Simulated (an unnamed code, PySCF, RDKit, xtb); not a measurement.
# C2H6CaSn: a search for the lowest isomer, part 2 of 2

Only the formula C2H6CaSn is given. Aim: find the structure of lowest free energy at 298.15 K, then its properties.

xtb, the unnamed code and PySCF; isolated molecules. The steps go on from the part before.

### Step 9. Thermal terms of the finalists

At 298.15 K and 1 atm, ideal gas, rigid rotor and harmonic oscillator:

```
 label                                    SMILES     spin  point group  lowest mode (cm⁻¹)  zero-point (kcal/mol)  G − E (kcal/mol)
  c815            [H]1[Ca]2[H][Sn]1[CH2][CH2]2 ‡  singlet           C1                  56                   40.1              19.4
 c509a        [H]1[Sn][CH2][CH]23[H][Ca]12[H]3 ‡  singlet           C1                  64                   43.8              23.0
 c644b        [H]1[CH2][CH]23[H][Ca]12[H][Sn]3 ‡  singlet           C1                  97                   43.6              22.9
c021ar  [H]1[CH]2[CH][Ca]1234[H][Sn]([H]3)[H]4 ‡  singlet           Cs                  19                   36.9              14.4
```

Chiral structures get −RT ln 2 for their mirror image.

‡ marks the bonded skeleton alone, with all bonds drawn single: no Lewis structure was assigned that passes a check against the bond lengths.

### Step 10. Energies at the top level

Single points at CCSD(T)/def2-SVP + MP2/def2-TZVPP - MP2/def2-SVP on the refined geometries decide the order.

c815, CCSD(T)/def2-SVP:

Contents of input.yaml:

```yaml
crystal:
  periodic: [false, false, false]
  atoms:
    - {symbol: C, position_ang: [-0.400126, -1.111240, 1.085017]}
    - {symbol: C, position_ang: [-0.582280, -1.109687, -0.433671]}
    - {symbol: Ca, position_ang: [1.360179, 0.315356, 0.711225]}
    - {symbol: Sn, position_ang: [0.346581, 0.320574, -2.074113]}
    - {symbol: H, position_ang: [-0.332598, -2.131644, 1.500701]}
    - {symbol: H, position_ang: [-1.245053, -0.602271, 1.587500]}
    - {symbol: H, position_ang: [0.419751, 1.688508, -0.775276]}
    - {symbol: H, position_ang: [2.064939, -0.041400, -1.361212]}
    - {symbol: H, position_ang: [-1.628404, -0.925194, -0.743505]}
    - {symbol: H, position_ang: [-0.290900, -2.077902, -0.880196]}
basis:
  gaussian: {orbitals: def2-SVP}
correlation: {method: ccsd_t, frozen_orbitals: {Ca: 5, H: 0, Sn: 4, C: 1}}
```

Command:

```bash
$ dft run input.yaml --threads 2 --pin off --max-ram 4350MiB --events-out events.jsonl --progress --plain --runs-dir runs
```

Output, cut to the lines that bear on the results:

```text
Warning: RAYON_NUM_THREADS=2 ignored (pool sized by the plan → 2); use --threads N
Functional definition: HF
  name "HF"
[...]
1223 factors; integrals over basis functions are off by at most 1.3e-3 eV
[...]
mean field -26371.38035517 eV, -969.1303528887 hartree, gradient 2.0e-6 eV, S^2 0.000000; 0 other end points of the search recorded, 0 dependent functions left out
11 core orbitals not correlated: weight in the atoms' cores, before any rotation towards them, 1.000 or more for the frozen orbitals, at most 0.000 for the correlated occupied ones
reference -26371.38035517 eV, -969.1303528887 hartree; 19, 19 occupied and 78, 78 virtual orbitals, 1223 factors
second order -14.59593720 eV of doubles, -0.00000000 eV of singles
cycle   1  -15.49836583 eV  change   -9.0e-1 eV  update   1.1e-1
[...]
cycle  12  -16.05118457 eV  change   -2.0e-5 eV  update   1.7e-5
perturbative correction -0.52509313 eV, -0.0192968167 hartree
Total energy: -26387.95663287 eV, -969.7395198585 hartree
```

It took 19 s on 2 threads of Arm Neoverse V1, shared host; peak memory 0.57 GiB.

### Step 11. c815 at MP2/def2-TZVPP

Changes to input.yaml since step 10:

```diff
@@ -14,3 +14,3 @@
 basis:
-  gaussian: {orbitals: def2-SVP}
-correlation: {method: ccsd_t, frozen_orbitals: {Ca: 5, H: 0, Sn: 4, C: 1}}
+  gaussian: {orbitals: def2-TZVPP}
+correlation: {method: mp2, frozen_orbitals: {Ca: 5, H: 0, Sn: 4, C: 1}}
```

Command:

```bash
$ dft run input.yaml --threads 2 --pin off --max-ram 4350MiB --events-out events.jsonl --progress --plain --runs-dir runs
```

Output, cut to the lines that bear on the results:

```text
Warning: RAYON_NUM_THREADS=2 ignored (pool sized by the plan → 2); use --threads N
[... 2 set-up lines as earlier in the session ...]
[...]
1691 factors; integrals over basis functions are off by at most 9.7e-4 eV
[...]
mean field -26376.27641119 eV, -969.3102796289 hartree, gradient 6.8e-6 eV, S^2 0.000000; 1 other end points of the search recorded, 0 dependent functions left out
11 core orbitals not correlated: weight in the atoms' cores, before any rotation towards them, 1.000 or more for the frozen orbitals, at most 0.000 for the correlated occupied ones
reference -26376.27641119 eV, -969.3102796289 hartree; 19, 19 occupied and 202, 202 virtual orbitals, 1691 factors
second order -24.80374533 eV of doubles, -0.00000000 eV of singles
Total energy: -26401.08015652 eV, -970.2218004572 hartree
```

Run time: 9 s. Hardware: 2 threads of Arm Neoverse V1, shared host; peak memory 0.66 GiB.

### Step 12. c509a at CCSD(T)/def2-SVP

Contents of input.yaml:

```yaml
crystal:
  periodic: [false, false, false]
  atoms:
    - {symbol: C, position_ang: [-1.176610, -0.630698, 0.588814]}
    - {symbol: C, position_ang: [-0.530371, -0.144810, -0.707224]}
    - {symbol: Ca, position_ang: [1.216993, -0.100918, 1.508477]}
    - {symbol: Sn, position_ang: [1.733438, 0.284348, -1.282251]}
    - {symbol: H, position_ang: [-0.712840, -1.564724, 0.984858]}
    - {symbol: H, position_ang: [-2.246822, -0.884659, 0.486318]}
    - {symbol: H, position_ang: [-1.048745, 0.766344, -1.049246]}
    - {symbol: H, position_ang: [-0.705596, -0.925164, -1.466322]}
    - {symbol: H, position_ang: [2.005813, -1.304265, -0.290072]}
    - {symbol: H, position_ang: [-1.171659, 0.126757, 1.413402]}
basis:
  gaussian: {orbitals: def2-SVP}
correlation: {method: ccsd_t, frozen_orbitals: {Ca: 5, H: 0, Sn: 4, C: 1}}
```

Command:

```bash
$ dft run input.yaml --threads 2 --pin off --max-ram 4350MiB --events-out events.jsonl --progress --plain --runs-dir runs
```

Output, cut to the lines that bear on the results:

```text
Warning: RAYON_NUM_THREADS=2 ignored (pool sized by the plan → 2); use --threads N
[... 2 set-up lines as earlier in the session ...]
[...]
1223 factors; integrals over basis functions are off by at most 9.9e-4 eV
[...]
mean field -26371.41941592 eV, -969.1317883450 hartree, gradient 2.2e-6 eV, S^2 0.000000; 2 other end points of the search recorded, 0 dependent functions left out; unrestricted orbitals would lower it
11 core orbitals not correlated: weight in the atoms' cores, before any rotation towards them, 1.000 or more for the frozen orbitals, at most 0.000 for the correlated occupied ones
reference -26371.41941592 eV, -969.1317883450 hartree; 19, 19 occupied and 78, 78 virtual orbitals, 1223 factors
second order -14.83390278 eV of doubles, -0.00000000 eV of singles
cycle   1  -15.72035286 eV  change   -8.9e-1 eV  update   1.2e-1
[...]
cycle  12  -16.30721026 eV  change   -5.2e-6 eV  update   1.4e-5
perturbative correction -0.59494968 eV, -0.0218639975 hartree
Total energy: -26388.32157587 eV, -969.7529312664 hartree
```

Wall time 23 s (2 threads of Arm Neoverse V1, shared host); peak memory 0.58 GiB.

For c509a, c644b the log finds that unrestricted Hartree-Fock orbitals lie lower, a sign to watch the closed-shell reference there.

### Step 13. The ranking

Energies in kcal/mol from c021ar; G adds the thermal terms to the CCSD(T)/def2-SVP + MP2/def2-TZVPP - MP2/def2-SVP energy.

```
 label                                    SMILES     spin  r2SCAN-D4/def2-SVP, relaxed  HF/def2-SVP  MP2/def2-SVP  CCSD(T)/def2-SVP + MP2/def2-TZVPP - MP2/def2-SVP    G  share at equilibrium     T1
c021ar  [H]1[CH]2[CH][Ca]1234[H][Sn]([H]3)[H]4 ‡  singlet                          0.0          0.0           0.0                                               0.0  0.0               100.0 %  0.012
 c509a        [H]1[Sn][CH2][CH]23[H][Ca]12[H]3 ‡  singlet                         -0.5         12.2          -5.5                                              -3.5  5.1               < 0.1 %  0.021
 c644b        [H]1[CH2][CH]23[H][Ca]12[H][Sn]3 ‡  singlet                         -0.2         13.1          -4.4                                              -3.0  5.5               < 0.1 %  0.025
  c815            [H]1[Ca]2[H][Sn]1[CH2][CH2]2 ‡  singlet                         -2.7         13.1           0.9                                               1.5  6.5               < 0.1 %  0.017
```

‡ marks the bonded skeleton alone, with all bonds drawn single: no Lewis structure was assigned that passes a check against the bond lengths.

Lowest found: c021ar, `[H]1[CH]2[CH][Ca]1234[H][Sn]([H]3)[H]4` ‡, a singlet of point group Cs. Bond lengths: C1–C2 1.349 Å, C1–Ca3 2.623 Å, C2–Ca3 2.304 Å, C1–H5 1.126 Å, C1–H6 1.103 Å, C2–H7 1.101 Å, Sn4–H8 1.867 Å, Sn4–H9 1.862 Å, Sn4–H10 1.862 Å. Some angles: C1–C2–Ca3 87.7°, C2–C1–Ca3 61.4°, C1–Ca3–C2 30.9°, C1–C2–H7 113.9°, Ca3–C2–H7 158.4°, C2–C1–H5 122.9°, C2–C1–H6 128.1°, Ca3–C1–H5 61.6°.

```xyz
10

C     2.0840    1.4745    1.7049
C     2.0275    2.6323    1.0142
Ca   -0.1878    2.1614    0.5883
Sn   -3.0434    1.0236    0.3520
H     1.1992    0.7888    1.8239
H     2.9495    1.0386    2.2314
H     2.9790    3.1859    0.9927
H    -2.2911    2.5832   -0.3451
H    -1.4012    0.3169   -0.1667
H    -2.0511    1.5290    1.8437
```

‡ marks the bonded skeleton alone, with all bonds drawn single: no Lewis structure was assigned that passes a check against the bond lengths.

### Step 14. Density, orbitals and dipole (PBE0/def2-TZVPD)

Contents of input.yaml:

```yaml
crystal:
  periodic: [false, false, false]
  atoms:
    - symbol: C
      position_ang: [2.083993, 1.474456, 1.704935]
    - symbol: C
      position_ang: [2.027463, 2.632259, 1.014200]
    - symbol: Ca
      position_ang: [-0.187788, 2.161386, 0.588325]
    - symbol: Sn
      position_ang: [-3.043397, 1.023577, 0.352028]
    - symbol: H
      position_ang: [1.199157, 0.788797, 1.823946]
    - symbol: H
      position_ang: [2.949454, 1.038593, 2.231382]
    - symbol: H
      position_ang: [2.978982, 3.185861, 0.992718]
    - symbol: H
      position_ang: [-2.291115, 2.583173, -0.345055]
    - symbol: H
      position_ang: [-1.401181, 0.316855, -0.166680]
    - symbol: H
      position_ang: [-2.051060, 1.529018, 1.843694]
basis:
  gaussian: {orbitals: def2-TZVPD}
hamiltonian: {xc: {name: PBE0}}
output: {forces: true, orbitals: {seedname: orbitals}}
```

Command:

```bash
$ dft run input.yaml --threads 2 --pin off --max-ram 4350MiB --events-out events.jsonl --progress --plain --runs-dir runs
```

Output, cut to the lines that bear on the results:

```text
Warning: RAYON_NUM_THREADS=2 ignored (pool sized by the plan → 2); use --threads N
Functional definition: PBE0
  name "PBE0"
[...]
1541 factors; their error is unknown
[...]
mean field -26434.05326456 eV, -971.4335398279 hartree, gradient 1.3e-5 eV, S^2 0.000000; 0 other end points of the search recorded, 0 dependent functions left out
[...]
reference -26434.05331495 eV, -971.4335416794 hartree; 30, 30 occupied and 190, 190 virtual orbitals, 1541 factors
[...]
Atom 5 at     2.949454     1.038593     2.231382 Å, force    -0.276673     0.178329    -0.190889 eV/Å
Atom 6 at     2.978982     3.185861     0.992718 Å, force    -0.283448    -0.164125     0.006306 eV/Å
Atom 7 at    -2.291115     2.583173    -0.345055 Å, force    -0.036099    -0.042167     0.013768 eV/Å
Atom 8 at    -1.401181     0.316855    -0.166680 Å, force    -0.061263     0.013362     0.008398 eV/Å
Atom 9 at    -2.051060     1.529018     1.843694 Å, force    -0.044931    -0.016334    -0.041217 eV/Å
Dipole moment:     0.012753     0.132452    -0.074482 e Å
```

Wall time 11 s (2 threads of Arm Neoverse V1, shared host); peak memory 0.65 GiB.

### Step 15. Frequencies after a tight-binding relaxation (GFN2-xTB)

Contents of start.xyz:

```xyz
10
c021ar
C      2.083993     1.474456     1.704935
C      2.027463     2.632259     1.014200
Ca    -0.187788     2.161386     0.588325
Sn    -3.043397     1.023577     0.352028
H      1.199157     0.788797     1.823946
H      2.949454     1.038593     2.231382
H      2.978982     3.185861     0.992718
H     -2.291115     2.583173    -0.345055
H     -1.401181     0.316855    -0.166680
H     -2.051060     1.529018     1.843694
```

Command:

```bash
$ xtb start.xyz --gfn 2 --ohess tight
```

Output, cut to the lines that bear on the results:

```text
[...]
         ::                     SUMMARY                     ::
         :::::::::::::::::::::::::::::::::::::::::::::::::::::
         :: total energy              -9.863326119593 Eh    ::
         :: gradient norm              0.000080804846 Eh/a0 ::
         :: HOMO-LUMO gap              3.295473325784 eV    ::
         ::.................................................::
         :: SCC energy                -9.969558353843 Eh    ::
         :: -> isotropic ES            0.037391380112 Eh    ::
         :: -> anisotropic ES          0.003204725753 Eh    ::
         :: -> anisotropic XC          0.005633999991 Eh    ::
         :: -> dispersion             -0.007253175753 Eh    ::
         :: repulsion energy           0.106232234250 Eh    ::
         :: add. restraining           0.000000000000 Eh    ::
         :: total charge              -0.000000000000 e     ::
         :::::::::::::::::::::::::::::::::::::::::::::::::::::
[...]
          | TOTAL ENERGY               -9.863326119583 Eh   |
          | TOTAL ENTHALPY             -9.802537009570 Eh   |
          | TOTAL FREE ENERGY          -9.847595204055 Eh   |
          | GRADIENT NORM               0.000080886087 Eh/α |
[...]
```

### Step 16. Electronic excitations (TD-PBE0/def2-SVPD)

An in-house driver calls PySCF's response routines at TD-PBE0/def2-SVPD; it has no typed input.

Output:

```text
coarse grid: 40552 points
cycle   1  E = -964.7209818872  dE = -1.653e+01  |g| = 3.270e+00  |ddm| = 1.087e+01
cycle   2  E = -855.8842483151  dE =  1.088e+02  |g| = 1.134e+01  |ddm| = 4.305e+01
cycle   3  E = -964.2583807287  dE = -1.084e+02  |g| = 3.363e+00  |ddm| = 4.102e+01
cycle   4  E = -971.0180948062  dE = -6.760e+00  |g| = 8.521e-01  |ddm| = 8.076e+00
cycle   5  E = -971.1643222445  dE = -1.462e-01  |g| = 5.892e-01  |ddm| = 3.722e+00
cycle   6  E = -971.2451301168  dE = -8.081e-02  |g| = 2.337e-01  |ddm| = 1.036e+00
cycle   7  E = -971.2589813751  dE = -1.385e-02  |g| = 7.051e-02  |ddm| = 4.798e-01
cycle   8  E = -971.2605091528  dE = -1.528e-03  |g| = 2.410e-02  |ddm| = 1.825e-01
cycle   9  E = -971.2607079125  dE = -1.988e-04  |g| = 8.920e-03  |ddm| = 5.095e-02
cycle  10  E = -971.2607410467  dE = -3.313e-05  |g| = 1.933e-03  |ddm| = 3.609e-02
cycle  11  E = -971.2607423716  dE = -1.325e-06  |g| = 4.284e-04  |ddm| = 6.820e-03
final grid: 81768 points
cycle  12  E = -971.2607233671  dE = -8.244e-08  |g| = 4.285e-04  |ddm| = 5.461e-03
cycle  13  E = -971.2607233624  dE =  4.767e-09  |g| = 4.463e-04  |ddm| = 2.078e-03
cycle  14  E = -971.2607234378  dE = -7.547e-08  |g| = 4.942e-05  |ddm| = 1.043e-03
cycle  15  E = -971.2607234385  dE = -6.328e-10  |g| = 1.371e-05  |ddm| = 8.215e-05
converged SCF energy = -971.2607234385

Static polarisability (au): isotropic 108.453, principal 85.108 99.867 140.385

Singlet excitations
state   eV       nm        f      main configurations
  1   3.7900    327.1   0.00971   H->L 0.95
  2   4.3569    284.6   0.01439   H->L+1 0.77, H->L+3 0.12
  3   4.5815    270.6   0.15640   H-1->L 0.94
  4   4.6914    264.3   0.00860   H->L+2 0.90
  5   5.0197    247.0   0.01165   H->L+3 0.39, H-1->L+1 0.23, H->L+1 0.19
  6   5.2015    238.4   0.01350   H-2->L 0.92
  7   5.2360    236.8   0.01067   H-1->L+1 0.66, H->L+3 0.26
  8   5.2604    235.7   0.07052   H-1->L+2 0.34, H->L+5 0.30, H->L+4 0.20

Triplet excitations (Tamm-Dancoff, eV): 3.6137 3.6736 4.0354
```

The roots found:

```
excited state  energy (eV)  strength
            1        3.790    0.0097
            2        4.357    0.0144
            3        4.582    0.1564
            4        4.691    0.0086
            5        5.020    0.0117
            6        5.202    0.0135
            7        5.236    0.0107
            8        5.260    0.0705
```

### Step 17. The cation at the same geometry (PBE0/def2-TZVPD)

Changes to input.yaml since step 14:

```diff
@@ -24,4 +24,9 @@
 basis:
-  gaussian: {orbitals: def2-TZVPD}
-hamiltonian: {xc: {name: PBE0}}
-output: {forces: true, orbitals: {seedname: orbitals}}
+  gaussian:
+    orbitals: def2-TZVPD
+total_charge: 1
+magnetization:
+  spin_polarized: true
+  initial_magnetization: 1
+hamiltonian:
+  xc: pbe0
```

Command:

```bash
$ dft run input.yaml --threads 2 --pin off --max-ram 4350MiB --events-out events.jsonl --progress --plain --runs-dir runs
```

Output, cut to the lines that bear on the results:

```text
Warning: RAYON_NUM_THREADS=2 ignored (pool sized by the plan → 2); use --threads N
[... 2 set-up lines as earlier in the session ...]
[...]
1541 factors; their error is unknown
[...]
mean field -26426.08636251 eV, -971.1407615776 hartree, gradient 4.1e-5 eV, S^2 0.762281; 2 other end points of the search recorded, 0 dependent functions left out
reference -26426.08641365 eV, -971.1407634569 hartree; 30, 29 occupied and 190, 191 virtual orbitals, 1541 factors
Total energy: -26426.08641365 eV, -971.1407634569 hartree
```

Run time: 20 s. Hardware: 2 threads of Arm Neoverse V1, shared host; peak memory 0.82 GiB.

Difference from the parent: 7.97 eV.

### Step 18. The anion at the same geometry (PBE0/def2-TZVPD)

Contents of input.yaml:

```yaml
crystal:
  periodic: [false, false, false]
  atoms:
    - {symbol: C, position_ang: [2.083993, 1.474456, 1.704935]}
    - {symbol: C, position_ang: [2.027463, 2.632259, 1.014200]}
    - {symbol: Ca, position_ang: [-0.187788, 2.161386, 0.588325]}
    - {symbol: Sn, position_ang: [-3.043397, 1.023577, 0.352028]}
    - {symbol: H, position_ang: [1.199157, 0.788797, 1.823946]}
    - {symbol: H, position_ang: [2.949454, 1.038593, 2.231382]}
    - {symbol: H, position_ang: [2.978982, 3.185861, 0.992718]}
    - {symbol: H, position_ang: [-2.291115, 2.583173, -0.345055]}
    - {symbol: H, position_ang: [-1.401181, 0.316855, -0.166680]}
    - {symbol: H, position_ang: [-2.051060, 1.529018, 1.843694]}
basis:
  gaussian: {orbitals: def2-TZVPD}
total_charge: -1
magnetization: {spin_polarized: true, initial_magnetization: 1}
hamiltonian: {xc: {name: PBE0}}
scf: {lower_state_search: off}
```

Command:

```bash
$ dft run input.yaml --threads 2 --pin off --max-ram 4350MiB --events-out events.jsonl --progress --plain --runs-dir runs
```

Output, cut to the lines that bear on the results:

```text
Warning: RAYON_NUM_THREADS=2 ignored (pool sized by the plan → 2); use --threads N
[... 2 set-up lines as earlier in the session ...]
[...]
1541 factors; their error is unknown
[...]
mean field -26434.24984824 eV, -971.4407641446 hartree, gradient 4.8e-6 eV, S^2 0.751011; 0 other end points of the search recorded, 0 dependent functions left out
reference -26434.24989697 eV, -971.4407659355 hartree; 31, 30 occupied and 189, 190 virtual orbitals, 1541 factors
Total energy: -26434.24989697 eV, -971.4407659355 hartree
Checks for a lower state left out: stability, starts, cluster_reference, orbital_swaps, neighbouring_geometries, increment
```

It took 12 s on 2 threads of Arm Neoverse V1, shared host; peak memory 0.73 GiB.

Parent less the species with the added electron: 0.20 eV.

### Step 19. The triplet at the same geometry (PBE0/def2-TZVPD)

Changes to input.yaml since step 18:

```diff
@@ -15,5 +15,3 @@
   gaussian: {orbitals: def2-TZVPD}
-total_charge: -1
-magnetization: {spin_polarized: true, initial_magnetization: 1}
-hamiltonian: {xc: {name: PBE0}}
-scf: {lower_state_search: off}
+magnetization: {spin_polarized: true, initial_magnetization: 2}
+hamiltonian: {xc: pbe0}
```

Command:

```bash
$ dft run input.yaml --threads 2 --pin off --max-ram 4350MiB --events-out events.jsonl --progress --plain --runs-dir runs
```

Output, cut to the lines that bear on the results:

```text
Warning: RAYON_NUM_THREADS=2 ignored (pool sized by the plan → 2); use --threads N
[... 2 set-up lines as earlier in the session ...]
[...]
1541 factors; their error is unknown
[...]
mean field -26430.43732195 eV, -971.3006563877 hartree, gradient 2.6e-6 eV, S^2 2.005653; 14 other end points of the search recorded, 0 dependent functions left out
reference -26430.43737605 eV, -971.3006583760 hartree; 31, 29 occupied and 189, 191 virtual orbitals, 1541 factors
Total energy: -26430.43737605 eV, -971.3006583760 hartree
```

It took 79 s on 2 threads of Arm Neoverse V1, shared host; peak memory 1.2 GiB.

It lies 3.62 eV above the singlet.

### Step 20. What came out

What follows sums up all 2 parts.

| quantity | value |
| --- | --- |
| lowest structure found | [H]1[CH]2[CH][Ca]1234[H][Sn]([H]3)[H]4 ‡, singlet, Cs |
| next finalist | [H]1[Sn][CH2][CH]23[H][Ca]12[H]3 ‡, singlet, 5.1 kcal/mol higher in G |
| share at equilibrium, among the finalists | 100.0 % |
| funnel | 142 starts, 87 minima at GFN2-xTB, 20 screening runs, 5 rescued, 6 relaxed, 4 ranked |
| harmonic wavenumbers, lowest and highest (r2SCAN-D4/def2-SVP) | 19 and 3121 cm⁻¹ |
| rotational constants, same geometry | 0.5047, 0.0221, 0.02133 cm⁻¹ |
| dipole moment (PBE0/def2-TZVPD) | 0.73 D |
| HOMO energy (PBE0/def2-TZVPD) | -6.28 eV |
| LUMO energy (PBE0/def2-TZVPD) | -1.33 eV |
| HOMO–LUMO gap (PBE0/def2-TZVPD) | 4.96 eV |
| lowest excitation (TD-PBE0/def2-SVPD) | 3.79 eV (f = 0.010) |
| strongest of the states computed, same level | 4.58 eV (f = 0.156) |
| lowest triplet excitation, same level, Tamm-Dancoff | 3.61 eV |
| vertical ionisation energy | 7.97 eV |
| vertical electron affinity | 0.20 eV |
| vertical triplet less singlet | +3.62 eV |

What this shows: The search ends on `[H]1[CH]2[CH][Ca]1234[H][Sn]([H]3)[H]4` ‡. Among the finalists first place is clear (5.1 kcal/mol); structures outside the list aren't covered. The thermal terms turn the order: in electronic energy alone `[H]1[Sn][CH2][CH]23[H][Ca]12[H]3` ‡ is lowest. HF/def2-SVP already puts its bonding pattern lowest among the structures in one piece; r2SCAN-D4/def2-SVP, relaxed favours the singlet [H]1[Ca]2[H][Sn]1[CH2][CH2]2 ‡; MP2/def2-SVP favours the singlet [H]1[Sn][CH2][CH]23[H][Ca]12[H]3 ‡. A large T1 diagnostic among the finalists warns that one reference determinant may not suffice. It concerns: the finalist [H]1[Sn][CH2][CH]23[H][Ca]12[H]3 ‡ (singlet); the finalist [H]1[CH2][CH]23[H][Ca]12[H][Sn]3 ‡ (singlet). Spin-orbit coupling, which matters for elements this heavy, is left out. 6 minima inside the window were never screened. Lowest found is not proven lowest: the search is finite, and each finalist counts with one conformer. Patterns outside the rules of the enumeration were met only by chance. Bonds to the alkali or alkaline-earth atom are largely ionic, and its place along soft bends is ill-defined. The lowest isomer need not be the one that is made and kept in a bottle, which depends on barriers.

‡ marks the bonded skeleton alone, with all bonds drawn single: no Lewis structure was assigned that passes a check against the bond lengths.
